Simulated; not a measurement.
# C2H6BNOS: the cost of one run

The runs use an electronic-structure code, Gaussian basis; functionals in def2-TZVPP, the program's frozen cores in correlated methods.

The runs, in order: PBE-D4, r2SCAN-D4, PBE0-D4, B3LYP-D4, ωB97X-V, ωB97M-V, B2PLYP; CCSD(T)/def2-TZVPP; MP2/def2-QZVPP; extrapolation to the limit.

### Step 1. Structure used throughout

All runs share one geometry, relaxed beforehand with PBE0-D4 in a triple-zeta def2 set.

SMILES `CC(=N)SBO`, 12 atoms, charge 0, spin multiplicity 1.

Atoms are counted from 1 here; the program's logs count them from 0.

Bond lengths: C1–C2 1.490 Å, C1–H7 1.092 Å, C1–H8 1.089 Å, C1–H9 1.092 Å, C2–N3 1.261 Å, C2–S4 1.797 Å, N3–H10 1.019 Å, S4–B5 1.812 Å, B5–O6 1.351 Å, B5–H11 1.190 Å, O6–H12 0.962 Å. Angles: C2–C1–H7 111.0°, C2–C1–H8 108.1°, C2–C1–H9 111.0°, H7–C1–H8 109.7°, H7–C1–H9 107.3°, H8–C1–H9 109.7°, C1–C2–N3 120.9°, C1–C2–S4 119.6°, N3–C2–S4 119.6°, C2–N3–H10 112.7°, C2–S4–B5 108.5°, S4–B5–O6 119.7°, S4–B5–H11 122.5°, O6–B5–H11 117.8°, B5–O6–H12 115.3°.

### Step 2. PBE-D4 (GGA)

in.yaml

```yaml
crystal:
  periodic: [false, false, false]
  atoms:
    - {symbol: C, position_ang: [-1.112844, -0.905600, 0.686128]}
    - {symbol: C, position_ang: [0.258792, -1.167195, 0.165522]}
    - {symbol: N, position_ang: [0.764383, -2.320544, 0.225228]}
    - {symbol: S, position_ang: [1.203530, 0.178887, -0.558964]}
    - {symbol: B, position_ang: [0.209202, 1.691281, -0.474177]}
    - {symbol: O, position_ang: [0.708643, 2.848683, -0.960828]}
    - {symbol: H, position_ang: [-1.093556, -0.156651, 1.480115]}
    - {symbol: H, position_ang: [-1.511406, -1.841725, 1.074103]}
    - {symbol: H, position_ang: [-1.764929, -0.526201, -0.102907]}
    - {symbol: H, position_ang: [1.704983, -2.358214, -0.165028]}
    - {symbol: H, position_ang: [-0.882615, 1.713168, -0.000745]}
    - {symbol: H, position_ang: [1.592818, 2.789110, -1.334449]}
basis:
  gaussian: {orbitals: def2-TZVPP}
hamiltonian: {xc: pbe, dispersion: d4}
output: {forces: true, orbitals: {seedname: orbitals}}
```

Launch:

```
dft run in.yaml --threads 4 --pin off --events-out ev --progress --plain --max-ram 10444MiB
```

Q: Estimate wall time and peak memory on 4 threads of Arm Neoverse V1, shared host.

About 3.1 s, with a peak of 0.39 GiB.
